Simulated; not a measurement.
# C2H6InNO3: the cost of one run

The runs use an electronic-structure code, Gaussian basis; the settings change from run to run.

### 1 The molecule

The structure was relaxed beforehand with PBE0-D4 in a triple-zeta def2 set. In takes a core potential in def2 sets; no spin-orbit term is included.

SMILES `CC#[N+][In-]([OH])([OH])[OH]`, 13 atoms, charge 0, spin multiplicity 1.

Atoms are counted from 1 here; the program's logs count them from 0.

Bond lengths: C1–C2 1.443 Å, C1–H8 1.091 Å, C1–H9 1.091 Å, C1–H10 1.091 Å, C2–N3 1.143 Å, N3–In4 2.351 Å, In4–O5 1.994 Å, In4–O6 1.994 Å, In4–O7 1.994 Å, O5–H11 0.960 Å, O6–H12 0.960 Å, O7–H13 0.960 Å. Angles: C2–C1–H8 109.7°, C2–C1–H9 109.7°, C2–C1–H10 109.6°, H8–C1–H9 109.3°, H8–C1–H10 109.3°, H9–C1–H10 109.3°, C1–C2–N3 180.0°, C2–N3–In4 178.8°, N3–In4–O5 97.4°, N3–In4–O6 96.8°, N3–In4–O7 97.3°, O5–In4–O6 118.4°, O5–In4–O7 118.4°, O6–In4–O7 118.5°, In4–O5–H11 111.2°, In4–O6–H12 111.2°, In4–O7–H13 111.3°.

### 2 wB97X/def2-mTZVP

Set apart from the defaults: coordinates scaled by 1.05.

in.yaml reads:

```yaml
crystal:
  periodic: [false, false, false]
  atoms:
    - {symbol: C, position_ang: [0.899596, -2.171457, 2.213421]}
    - {symbol: C, position_ang: [0.469766, -1.163995, 1.166351]}
    - {symbol: N, position_ang: [0.129296, -0.365375, 0.336951]}
    - {symbol: In, position_ang: [-0.544230, 1.313585, -1.343188]}
    - {symbol: O, position_ang: [0.277342, 0.364305, -3.018733]}
    - {symbol: O, position_ang: [0.490280, 2.930956, -0.507020]}
    - {symbol: O, position_ang: [-2.611457, 1.183239, -1.037592]}
    - {symbol: H, position_ang: [0.018455, -2.406864, 2.906389]}
    - {symbol: H, position_ang: [1.246299, -3.135643, 1.701410]}
    - {symbol: H, position_ang: [1.762132, -1.740149, 2.831541]}
    - {symbol: H, position_ang: [-0.441921, -0.026171, -3.606433]}
    - {symbol: H, position_ang: [1.288308, 3.183182, -1.067972]}
    - {symbol: H, position_ang: [-2.962550, 1.997743, -0.559585]}
basis:
  gaussian: {orbitals: def2-mTZVP}
hamiltonian: {xc: {name: wB97X}}
output: {forces: true}
```

Command:

```bash
> dft run in.yaml --threads 4 --pin off --events-out ev --progress --plain --max-ram 11315MiB
```

**Question.** How long does this run take on 4 threads of Arm Neoverse V1, shared host, and how much memory does it need?

About 14 s, with a peak of 0.75 GiB.
